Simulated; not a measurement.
# NiTeO: the cost of one run

Computed with an electronic-structure code (DFT PBE, scalar-relativistic, plane waves, PAW, unless a step's input says otherwise).

## Step 1: The system as given

The structure is trigonal, space group P3m1 (No. 156). Conventional cell: a = 3.952 Å, b = 3.952 Å, c = 5.231 Å, α = 90.00°, β = 90.00°, γ = 120.00°. Te (site symmetry 3m) has 3 Pt at 2.67 Å as nearest neighbours. Around Pt (site symmetry 3m) lie 3 Se at 2.61 Å and 3 Te at 2.67 Å. Around Se (site symmetry 3m) lie 3 Pt at 2.61 Å.

Structure file:

```xyz
3
Lattice="3.9516 0.0000 0.0000 -1.9758 3.4222 0.0000 0.0000 0.0000 5.2313" Properties=species:S:1:pos:R:3 pbc="T T T"
Te    0.0000    0.0000    1.3468
Pt    0.0000    2.2815    5.1875
Se    1.9758    1.1407    3.9283
```

It goes back to an entry of the Materials Project, which need not be the stable form.

It is the result of an earlier relaxation at this level (volume 23.58 Å³/atom; gap on the mesh: none (metal)).

## Step 2: Pt → Ni, Se → O: the starting cell

NiTeO starts from the relaxed positions of TePtSe, with all lengths scaled by 0.886, a guess from tabulated radii. Atoms that may carry a moment start with parallel spins.

## Step 3: Quick check of gap, pressure and forces (NiTeO)

input.yaml

```yaml
crystal:
  lattice:
    - [3.5001284205, 0.0, 0.0]
    - [-1.7500642103, 3.0312001287, 0.0]
    - [0.0, 0.0, 4.633592132]
  atoms:
    - { symbol: Te, position: [0.0, 0.0, 0.2574563562] }
    - { symbol: Ni, position: [0.3333333333, 0.6666666667, 0.9916294636], spin: 2.0 }
    - { symbol: O, position: [0.6666666667, 0.3333333333, 0.7509131803] }
basis:
  ecutwfc: 420
kpoints:
  mp_grid: { grid: [6, 6, 4] }
hamiltonian:
  xc: pbe
scf:
  occupations: { method: gaussian, width: 0.1 }
  lower_state_search: "off"
output:
  forces: true
  stress: true
  eigenvalues: true
  populations: true
magnetization:
  spin_polarized: true
```

What time and memory should one allow on 1 thread of an Arm CPU, shared host?

About 9.5 s, with a peak of 0.34 GiB.
